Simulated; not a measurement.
# GaP (oS24): the structure under pressure, part 3 of 3

The task, for GaP (oS24): follow the structure under pressure.

DFT PBEsol, scalar-relativistic, plane waves, PAW. Earlier steps stand in the parts before.

### 4 Cell and atoms relaxed at 49.6 GPa

It takes the final geometry of step 3.

File input.yaml:

```yaml
crystal:
  lattice:
    - [2.304172669, -2.4594420229, 0.0]
    - [2.304172669, 2.4594420229, 0.0]
    - [0.0, 0.0, 13.1020542706]
  atoms:
    - { symbol: Ga, position: [0.891732908, 0.108267092, 0.5903257391] }
    - { symbol: Ga, position: [0.108267092, 0.891732908, 0.4096742609] }
    - { symbol: Ga, position: [0.108267092, 0.891732908, 0.0903257391] }
    - { symbol: Ga, position: [0.891732908, 0.108267092, 0.9096742609] }
    - { symbol: Ga, position: [0.4063884633, 0.5936115367, 0.25] }
    - { symbol: Ga, position: [0.5936115367, 0.4063884633, 0.75] }
    - { symbol: P, position: [0.6120782843, 0.3879217157, 0.0730333063] }
    - { symbol: P, position: [0.3879217157, 0.6120782843, 0.9269666937] }
    - { symbol: P, position: [0.3879217157, 0.6120782843, 0.5730333063] }
    - { symbol: P, position: [0.6120782843, 0.3879217157, 0.4269666937] }
    - { symbol: P, position: [0.8836265318, 0.1163734682, 0.25] }
    - { symbol: P, position: [0.1163734682, 0.8836265318, 0.75] }
scf:
  occupations: { method: gaussian, width: 0.1 }
output:
  forces: true
  stress: true
  eigenvalues: true
hamiltonian:
  xc: pbesol
basis:
  ecutwfc: 500
kpoints:
  mp_grid: { grid: [12, 12, 4] }
relax:
  f_tol: 0.005
  max_steps: 60
  cell: { stress_tol: 0.05, p_target: 49.6 }
```

Run with:

```bash
dft run input.yaml --threads 4 --pin off --max-ram 10240MiB --backend cpu --events-out ev --progress --plain --runs-dir out
```

The program printed:

```text
Warning: RAYON_NUM_THREADS=4 ignored (pool sized by the plan → 4); use --threads N
Engine: dft, x86_64-unknown-linux-gnu
Pseudopotentials: kind: paw
Pseudopotential: Ga, paw, valence charge 13, recommended cutoff 420 eV (normal), Ga.paw
Pseudopotential: P, paw, valence charge 5, recommended cutoff 420 eV (normal), P.paw
Functional definition: PBEsol
  exchange = pbesol_x
  correlation = pbesol_c
Crystal: 12 atoms, lattice volume = 148.498 Å³
Basis set: ecut = 500 eV, 3731 PW (Γ), exchange–correlation on 50×50×192 points (8 copies of the dense FFT grid, shifted against one another)
Bands: 66, of which v1, the nominal top of the filled ones, is band 54 counted from 1 (53 counted from 0)
Symmetry: 8 space group operations
Space group: Cmcm (ITA 63), of the structure as read, at distance tolerance 5.3e-5 Å
k-points: 129 of 576
Non-local potential: Ga, projectors of the file, l = 0: 2, l = 1: 2, l = 2: 3, l = 3: 1
Non-local potential: P, projectors of the file, l = 0: 2, l = 1: 2, l = 2: 2
PAW form: soft (Blöchl's): semilocal exchange-correlation on the pseudo side does not see the compensation charge
PAW frozen core: Ga, regenerated for the run's functional, and the local potential with it (the file was generated under x = pbe(κ = 0.804, μ = 0.2195149727645171), c = pbe(β = 0.06672455060314922))
PAW frozen core: P, regenerated for the run's functional, and the local potential with it (the file was generated under x = pbe(κ = 0.804, μ = 0.2195149727645171), c = pbe(β = 0.06672455060314922))
PAW one-centre angular grid: Ga, 590 points (default); XC on 64 Gauss nodes
PAW one-centre angular grid: P, 110 points (default); XC on 64 Gauss nodes
Initial density: superposition of atomic densities (neutral atoms: chi_scale 0, normalization atom), corrected by the library's trained network
Initial wavefunctions: pseudopotential atomic-orbital guess
Functional: x = pbesol(κ = 0.804, μ = 0.12345679012345678), c = pbesol(β = 0.046)
SCF iter   1: F=—  HF=-26895.332933 eV  |F-HF|=—  |Δ(HF+E_count)|=         —  Δρ=5.58e-3  dr2=3.82e-2  ethr=1.77e-3  ⟨swp⟩=7.4  Hψ=35837  notcnv=0  defer=56
preconditioner: auto → Kerker (q_TF=auto, 2.587 Å⁻¹)  [metal: Δε(μ)=0.009 eV  Ē_g=14.665 eV  σ=0.100 eV  W_gap=0.05  n_scr=40 (ndim 8)  ℏωp=31.7 eV  f_vac=0.000  D(μ)=2.60/eV (n_scr^D=6)]
SCF iter   2: F=—  HF=-26895.322298 eV  |F-HF|=—  |Δ(HF+E_count)|=   1.06e-2  Δρ=2.95e-3  dr2=1.51e-2  ethr=3.53e-5  ⟨swp⟩=2.0  Hψ=14380  notcnv=0  defer=87
SCF iter   3: F=—  HF=-26895.318116 eV  |F-HF|=—  |Δ(HF+E_count)|=   4.18e-3  Δρ=1.33e-3  dr2=2.17e-3  ethr=1.40e-5  ⟨swp⟩=2.9  Hψ=14887  notcnv=0  defer=87
SCF iter   4: F=—  HF=-26895.316876 eV  |F-HF|=—  |Δ(HF+E_count)|=   1.24e-3  Δρ=2.80e-4  dr2=7.33e-5  ethr=2.01e-6  ⟨swp⟩=2.0  Hψ=14848  notcnv=0  defer=87
SCF iter   5: F=—  HF=-26895.316860 eV  |F-HF|=—  |Δ(HF+E_count)|=   1.60e-5  Δρ=7.79e-5  dr2=9.47e-6  ethr=6.78e-8  ⟨swp⟩=2.0  Hψ=12013  notcnv=0  defer=87
SCF iter   6: F=—  HF=-26895.316857 eV  |F-HF|=—  |Δ(HF+E_count)|=   2.67e-6  Δρ=1.87e-5  dr2=4.05e-7  ethr=8.77e-9  ⟨swp⟩=2.1  Hψ=12399  notcnv=0  defer=87
SCF iter   7: F=—  HF=-26895.316857 eV  |F-HF|=—  |Δ(HF+E_count)|=   6.39e-8  Δρ=1.23e-5  dr2=1.69e-7  ethr=9.26e-11  ⟨swp⟩=9.5  Hψ=39187  notcnv=0
SCF iter   8: F=-26895.316857 eV  HF=-26895.316857 eV  |F-HF|=3.22e-9  |Δ(HF+E_count)|=   2.07e-7  Δρ=2.09e-6  dr2=5.52e-9  ethr=9.26e-11  ⟨swp⟩=4.8  Hψ=32710  notcnv=0
SCF 1 converged in 8 iterations: F = -26895.316857 eV  dr2 = 5.52e-9
relax step   1: F+E_penalty+E_count = -26895.31685725 eV  Δ(F+E_penalty+E_count) = +0.000e0 eV  max|allowed force component| = 4.217e-3 eV/Å  Δτ_max = 0.0000 Å  P = +42.696 GPa  Ω = 148.498 Å³  (8 SCF iters, dr2 threshold 1.00e-7 eV, accepted)
Crystal: 12 atoms, lattice volume = 144.681 Å³
Basis set: ecut = 500 eV, 3663 PW (Γ), exchange–correlation on 50×50×192 points (8 copies of the dense FFT grid, shifted against one another)
Initial density: handed on by an earlier stage of this run
Initial wavefunctions: those handed on with the density
iter 1 solved again at ethr=3.13e-6 eV; its pass at ethr=3.10e-3 eV (dr2=3.38e-3 eV) is discarded
SCF iter   1: F=—  HF=-26894.218961 eV  |F-HF|=—  |Δ(HF+E_count)|=         —  Δρ=1.70e-3  dr2=3.49e-3  ethr=3.13e-6  ⟨swp⟩=1.9  Hψ=41734  notcnv=0
preconditioner: auto → Kerker (q_TF=auto, 2.599 Å⁻¹)  [metal: Δε(μ)=0.012 eV  Ē_g=14.789 eV  σ=0.100 eV  W_gap=0.07  n_scr=40 (ndim 8)  ℏωp=32.1 eV  f_vac=0.000  D(μ)=2.44/eV (n_scr^D=6)]
SCF iter   2: F=—  HF=-26894.218225 eV  |F-HF|=—  |Δ(HF+E_count)|=   7.36e-4  Δρ=9.37e-4  dr2=1.04e-3  ethr=3.13e-6  ⟨swp⟩=1.7  Hψ=10572  notcnv=0
SCF iter   3: F=—  HF=-26894.217926 eV  |F-HF|=—  |Δ(HF+E_count)|=   2.99e-4  Δρ=2.45e-4  dr2=6.52e-5  ethr=9.63e-7  ⟨swp⟩=2.0  Hψ=15395  notcnv=0
SCF iter   4: F=—  HF=-26894.217867 eV  |F-HF|=—  |Δ(HF+E_count)|=   5.94e-5  Δρ=1.01e-4  dr2=5.40e-6  ethr=6.04e-8  ⟨swp⟩=2.0  Hψ=15477  notcnv=0
SCF iter   5: F=-26894.217872 eV  HF=-26894.217873 eV  |F-HF|=1.63e-7  |Δ(HF+E_count)|=   6.06e-6  Δρ=1.84e-5  dr2=2.86e-7  ethr=1.11e-9  ⟨swp⟩=6.4  Hψ=37274  notcnv=0
SCF 2 converged in 5 iterations: F = -26894.217872 eV  dr2 = 2.86e-7
relax step   2: F+E_penalty+E_count = -26894.21787241 eV  Δ(F+E_penalty+E_count) = +1.099e0 eV  max|allowed force component| = 3.466e-2 eV/Å  Δτ_max = 0.0081 Å  P = +49.801 GPa  Ω = 144.681 Å³  energy of the carried Pulay correction = +4.961e-4 eV  (5 SCF iters, dr2 threshold 1.20e-6 eV, accepted)
Crystal: 12 atoms, lattice volume = 144.744 Å³
iter 1 solved again at ethr=3.18e-8 eV; its pass at ethr=3.10e-3 eV (dr2=3.43e-5 eV) is discarded
SCF iter   1: F=—  HF=-26894.237797 eV  |F-HF|=—  |Δ(HF+E_count)|=         —  Δρ=1.78e-4  dr2=3.61e-5  ethr=3.18e-8  ⟨swp⟩=2.4  Hψ=35873  notcnv=0
preconditioner: auto → Kerker (q_TF=auto, 2.598 Å⁻¹)  [metal: Δε(μ)=0.015 eV  Ē_g=14.810 eV  σ=0.100 eV  W_gap=0.08  n_scr=40 (ndim 8)  ℏωp=32.1 eV  f_vac=0.000  D(μ)=2.42/eV (n_scr^D=6)]
SCF iter   2: F=—  HF=-26894.237784 eV  |F-HF|=—  |Δ(HF+E_count)|=   1.33e-5  Δρ=9.98e-5  dr2=1.22e-5  ethr=3.18e-8  ⟨swp⟩=1.0  Hψ=8514  notcnv=0
SCF iter   3: F=-26894.237781 eV  HF=-26894.237781 eV  |F-HF|=3.74e-7  |Δ(HF+E_count)|=   2.58e-6  Δρ=1.27e-5  dr2=3.21e-7  ethr=3.68e-10  ⟨swp⟩=4.4  Hψ=37683  notcnv=0
SCF 3 converged in 3 iterations: F = -26894.237781 eV  dr2 = 3.21e-7
relax step   3: F+E_penalty+E_count = -26894.23778084 eV  Δ(F+E_penalty+E_count) = -1.991e-2 eV  max|allowed force component| = 2.787e-2 eV/Å  Δτ_max = 0.0019 Å  P = +49.642 GPa  Ω = 144.744 Å³  energy of the carried Pulay correction = +4.879e-4 eV  (3 SCF iters, dr2 threshold 3.97e-7 eV, accepted)
[... 10 lines left out ...]
relax step   4: F+E_penalty+E_count = -26894.22897134 eV  Δ(F+E_penalty+E_count) = +8.810e-3 eV  max|allowed force component| = 7.392e-3 eV/Å  Δτ_max = 0.0049 Å  P = +49.593 GPa  Ω = 144.713 Å³  energy of the carried Pulay correction = +4.918e-4 eV  (6 SCF iters, dr2 threshold 4.85e-8 eV, accepted)
[... 9 lines left out ...]
relax step   5: F+E_penalty+E_count = -26894.22688251 eV  Δ(F+E_penalty+E_count) = +2.089e-3 eV  max|allowed force component| = 5.663e-3 eV/Å  Δτ_max = 0.0014 Å  P = +49.601 GPa  Ω = 144.706 Å³  energy of the carried Pulay correction = +4.927e-4 eV  (5 SCF iters, dr2 threshold 3.42e-9 eV, accepted)
[... 9 lines left out ...]
relax step   6: F+E_penalty+E_count = -26894.22771060 eV  Δ(F+E_penalty+E_count) = -8.281e-4 eV  max|allowed force component| = 4.732e-4 eV/Å  Δτ_max = 0.0006 Å  P = +49.600 GPa  Ω = 144.709 Å³  energy of the carried Pulay correction = +4.923e-4 eV  (5 SCF iters, dr2 threshold 2.00e-9 eV, accepted)
Initial wavefunctions: pseudopotential atomic-orbital guess (no wavefunctions were taken with the density)
iter 1 solved again at ethr=2.02e-7 eV; its pass at ethr=3.10e-3 eV (dr2=2.18e-4 eV) is discarded
SCF iter   1: F=—  HF=-26894.227267 eV  |F-HF|=—  |Δ(HF+E_count)|=         —  Δρ=2.01e-5  dr2=1.56e-7  ethr=2.02e-7  ⟨swp⟩=3.0  Hψ=58434  notcnv=0
eigensolver tolerance schedule: the retry pair's looser diagonalisation over-reported the residual by 1397.32 of it (diagonalisation noise at 0.10 of the residual, at the tolerance the schedule requests for it); recorded, not acted on — ethr = c·dr2/N_el stays at c = 1.0e-1
SCF iter   2: F=—  HF=-26894.227256 eV  |F-HF|=—  |Δ(HF+E_count)|=   1.08e-5  Δρ=1.65e-5  dr2=1.53e-7  ethr=1.44e-10  ⟨swp⟩=2.0  Hψ=15357  notcnv=0
SCF iter   3: F=—  HF=-26894.227256 eV  |F-HF|=—  |Δ(HF+E_count)|=   8.81e-9  Δρ=2.42e-6  dr2=2.60e-9  ethr=1.42e-10  ⟨swp⟩=2.1  Hψ=13205  notcnv=0
SCF iter   4: F=—  HF=-26894.227256 eV  |F-HF|=—  |Δ(HF+E_count)|=   2.05e-8  Δρ=8.72e-7  dr2=6.93e-10  ethr=2.41e-12  ⟨swp⟩=2.0  Hψ=15505  notcnv=0
SCF iter   5: F=-26894.227256 eV  HF=-26894.227256 eV  |F-HF|=2.18e-11  |Δ(HF+E_count)|=   1.85e-9  Δρ=1.54e-7  dr2=2.34e-11  ethr=1.00e-12  ⟨swp⟩=3.7  Hψ=38120  notcnv=0
SCF 7 converged in 5 iterations: F = -26894.227256 eV  dr2 = 2.34e-11
relax step   7: F+E_penalty+E_count = -26894.22725590 eV  Δ(F+E_penalty+E_count) = +4.547e-4 eV  max|allowed force component| = 4.866e-4 eV/Å  Δτ_max = 0.0000 Å  P = +49.597 GPa  Ω = 144.709 Å³  stress off target by 4.03e-3 GPa  SCF on the basis re-selected at this cell (its energy is not comparable with the rows above)  (5 SCF iters)
basis re-selected at this cell: Δ(F+E_penalty+E_count) = +4.547e-4 eV, ΔP = -0.003 GPa vs the last step (what re-selecting the basis moved, of the pressure what is left beyond the Pulay correction that the steps carried, after the strain that the cell walked since its last selection, with what the two solves' SCF thresholds leave and, on support functions, any second-order correction that the steps lacked; it is no measure of the basis error at this ecutwfc). This SCF's stress stands 4.03e-3 GPa from its target on what of the cell is left free (relax.cell.stress_tol is 5.00e-2 GPa) and its largest allowed force component is 4.87e-4 eV/Å (relax.f_tol is 5.00e-3 eV/Å): within both
SCF converged after 5 iterations
Free energy (F): -26894.227256 eV
Harris-Foulkes:  -26894.227256 eV  (|F-HF|=2.18e-11)
Internal energy: -26894.215315 eV  (E = F + TS)
E sigma→0 (E₀):  -26894.221285 eV
Entropy (-TS):   -0.011941 eV (-0.995 meV/atom)
Fermi energy:    15.688924 eV
--- Per-component energies (eV) ---
  E_band       = 415.377867
  E_kinetic    = 1191.163124
  E_local      = -10378.538646  (includes V_loc(G=0)·N_el)
  E_nonlocal   = 2761.680520
  E_hartree    = 5048.408903
  E_xc         = -816.565046
  E_vxc        = -763.777149  (∫ρ·V_xc dr)
  E_paw        = -15010.610730  (= ΣΔE_a)
  E_vpaw       = -2491.967998  (= ΣTr[D̂ρ^β])
  E_aug_tail   = -0.000238  (compensation charges beyond the density's cutoff)
  E_ewald      = -9695.207645
  E_core_change = 5.454443  (= ΣΔE_core)
  E_smearing   = -0.011941  (= −TS)
  E_closure    = 0.000000  (closes the sum)
  Σ components = -26894.227256   (vs F -26894.227256, Δ=0.00e0)
--- Forces (eV/Å), atoms counted from 1 ---
  atom   1  Ga     0.00000000     0.00035681    -0.00007368
  atom   2  Ga     0.00000000    -0.00035681     0.00007368
  atom   3  Ga     0.00000000    -0.00035681    -0.00007368
  atom   4  Ga     0.00000000     0.00035681     0.00007368
  atom   5  Ga     0.00000000    -0.00010240     0.00000000
  atom   6  Ga     0.00000000     0.00010240     0.00000000
  atom   7  P     -0.00000000     0.00029152    -0.00025819
  atom   8  P     -0.00000000    -0.00029152     0.00025819
  atom   9  P     -0.00000000    -0.00029152    -0.00025819
  atom  10  P      0.00000000     0.00029152     0.00025819
  atom  11  P      0.00000000     0.00048658     0.00000000
  atom  12  P      0.00000000    -0.00048658     0.00000000
  max |Σ_I F_I| component: 2.60e-18 eV/Å
--- Stress (GPa, compression-positive) ---
       49.598747       0.000000       0.000000
        0.000000      49.595974       0.000000
        0.000000       0.000000      49.596194
  P = ⅓ Tr σ = 49.5970 GPa (495.970 kbar)
--- Band table (eV; the first three rows and the last of 129) ---
  k-point 0: bands = ["-1.6536", "-1.1247", "-0.7146", "-0.4849", "-0.4168", "-0.3591", "-0.2265", "-0.2116", "-0.1378", "-0.1256", "-0.1120", "-0.1009", "-0.0891", "-0.0495", "-0.0202", "-0.0053", "-0.0053", "-0.0026", "0.0013", "0.0139", "0.0373", "0.0790", "0.0796", "0.1170", "0.1364", "0.1492", "0.1656", "0.1712", "0.1786", "0.1862", "0.1997", "0.2146", "0.2754", "1.9041", "2.4345", "6.0818", "6.6710", "10.7971", "10.7995", "11.1743", "11.1855", "11.3131", "11.6127", "11.6417", "11.9165", "11.9223", "12.1511", "12.1611", "12.4553", "12.5051", "12.5342", "14.8456", "15.0367", "15.0504", "15.5425", "15.9701", "17.9315", "18.2071", "18.3773", "18.4590", "18.5296", "18.5856", "18.8709", "19.6158", "19.9870", "20.7803"]
  k-point 1: bands = ["-1.6057", "-1.2648", "-0.6257", "-0.4984", "-0.4112", "-0.3708", "-0.2183", "-0.1983", "-0.1362", "-0.1204", "-0.1050", "-0.0965", "-0.0831", "-0.0481", "-0.0291", "-0.0144", "-0.0057", "-0.0056", "0.0097", "0.0130", "0.0431", "0.0872", "0.0876", "0.1185", "0.1286", "0.1343", "0.1599", "0.1710", "0.1833", "0.2035", "0.2136", "0.2648", "0.3287", "1.3488", "3.1068", "5.1605", "7.6650", "10.2237", "10.8387", "10.9220", "11.1277", "11.1911", "11.6411", "11.7539", "11.7729", "11.8395", "12.2505", "12.4656", "12.4740", "12.5206", "13.1664", "14.4429", "14.5871", "15.3246", "15.8004", "16.2949", "17.5700", "17.8175", "18.0522", "18.5193", "18.7385", "19.0565", "19.0600", "19.6924", "19.7994", "20.4366"]
  k-point 2: bands = ["-1.4673", "-1.4673", "-0.5400", "-0.5400", "-0.3939", "-0.3939", "-0.2011", "-0.2011", "-0.1306", "-0.1306", "-0.0869", "-0.0869", "-0.0623", "-0.0623", "-0.0338", "-0.0338", "-0.0062", "-0.0062", "0.0116", "0.0116", "0.0614", "0.0614", "0.1045", "0.1045", "0.1461", "0.1461", "0.1500", "0.1500", "0.2098", "0.2098", "0.2335", "0.2335", "0.7352", "0.7352", "4.0852", "4.0852", "8.9493", "8.9493", "10.9461", "10.9461", "11.0330", "11.0330", "11.7222", "11.7222", "11.8381", "11.8381", "12.3819", "12.3819", "12.4918", "12.4918", "14.2488", "14.2488", "14.4108", "14.4108", "16.5934", "16.5934", "17.4664", "17.4664", "17.8306", "17.8306", "19.0624", "19.0624", "19.7732", "19.7732", "20.0132", "20.0132"]
  k-point 128: bands = ["-0.7429", "-0.7429", "-0.5097", "-0.5097", "-0.4371", "-0.4371", "-0.2826", "-0.2826", "-0.1299", "-0.1299", "-0.1232", "-0.1232", "-0.0495", "-0.0495", "0.0221", "0.0221", "0.0625", "0.0625", "0.1532", "0.1532", "0.1634", "0.1634", "0.1755", "0.1755", "0.2007", "0.2007", "0.2450", "0.2450", "0.2575", "0.2575", "3.7911", "3.7911", "4.6312", "4.6312", "5.5464", "5.5464", "6.8074", "6.8074", "6.9418", "6.9418", "7.4782", "7.4782", "7.7860", "7.7860", "8.5785", "8.5785", "9.9084", "9.9084", "10.6137", "10.6137", "10.9101", "10.9101", "11.4282", "11.4282", "14.6936", "14.6936", "15.9764", "15.9764", "16.1527", "16.1527", "18.6995", "18.6995", "20.5584", "20.5584", "22.3692", "22.3692"]
--- Relaxed structure (6 steps of the walk, 6 accepted, 1 SCFs on fresh bases) ---
  F+E_penalty+E_count = -26894.22725590 eV   max|allowed force component| = 4.866e-4 eV/Å   (the final SCF, on the basis selected at the relaxed cell)
  cell:  # Å, volume = 144.7091 Å³
    - [2.2867926451601646, -2.4407591365181016, 0.0]
    - [2.2867926451601646, 2.4407591365181016, 0.0]
    - [0.0, 0.0, 12.96325819618401]
  atoms:
    - { symbol: Ga, position: [0.8903513069436182, 0.10964869305638164, 0.58990295073732] }
    - { symbol: Ga, position: [0.10964869305638164, 0.8903513069436182, 0.41009704926267976] }
    - { symbol: Ga, position: [0.10964869305638164, 0.8903513069436182, 0.08990295073732012] }
    - { symbol: Ga, position: [0.8903513069436182, 0.10964869305638164, 0.9100970492626799] }
    - { symbol: Ga, position: [0.40341199313094694, 0.596588006869053, 0.24999999999999997] }
    - { symbol: Ga, position: [0.596588006869053, 0.40341199313094694, 0.75] }
    - { symbol: P, position: [0.613296725640262, 0.3867032743597379, 0.07362002482262951] }
    - { symbol: P, position: [0.3867032743597379, 0.613296725640262, 0.9263799751773704] }
    - { symbol: P, position: [0.3867032743597379, 0.613296725640262, 0.5736200248226294] }
    - { symbol: P, position: [0.613296725640262, 0.3867032743597379, 0.42637997517737053] }
    - { symbol: P, position: [0.8820731959130345, 0.11792680408696543, 0.24999999999999997] }
    - { symbol: P, position: [0.11792680408696543, 0.8820731959130345, 0.75] }
```

It took 2.8 min on 4 threads of Intel Xeon at 2.70GHz, shared host; peak memory 1.5 GiB.

Step by step:

| step | E - E(step 1) (eV/cell) | largest force component (eV/Å) | pressure (GPa) | volume (Å³) |
| --- | --- | --- | --- | --- |
| 1 | 0.0000 | 0.0042 | 42.70 | 148.50 |
| 2 | 1.0990 | 0.0347 | 49.80 | 144.68 |
| 3 | 1.0791 | 0.0279 | 49.64 | 144.74 |
| 4 | 1.0879 | 0.0074 | 49.59 | 144.71 |
| 5 | 1.0900 | 0.0057 | 49.60 | 144.71 |
| 6 | 1.0891 | 0.0005 | 49.60 | 144.71 |
| 7 | 1.0896 | 0.0005 | 49.60 | 144.71 |

Step 1 is the start. Step 7 repeats the geometry before it on a plane-wave basis chosen anew for that cell, so its energy need not be comparable with the rows above.

Lengths and angles in the start's conventional setting:

«Before» is this run's own start.

|  | before | after | change |
| --- | --- | --- | --- |
| a (Å) | 4.608 | 4.574 | -0.8 % |
| b (Å) | 4.919 | 4.882 | -0.8 % |
| c (Å) | 13.102 | 12.963 | -1.1 % |
| volume (Å³/atom) | 12.37 | 12.06 | -2.6 % |
| shortest distance (Å) | 2.209 | 2.206 | -0.1 % |
| space group (0.01 Å) | Cmcm | Cmcm | same |

The run keeps the 8 symmetry operations of the start, so it could not have lowered the symmetry.

### 5 Summary of results

The summary covers parts 1 to 3.

```
step  volume (Å³/atom)  pressure (GPa)  energy above the lowest (meV/atom)  gap on the mesh (eV)     time
   2             13.04            30.7                                 0.0                  0.00  5.7 min
   3             12.37            42.7                               151.2                  0.00  3.3 min
   4             12.06            49.6                               242.0                  0.00  2.8 min
```

What this shows: From 30.7 to 49.6 GPa the volume falls by 7.5 %; both ends are metals on the mesh. The space group stays Cmcm, which the runs' symmetry holds.
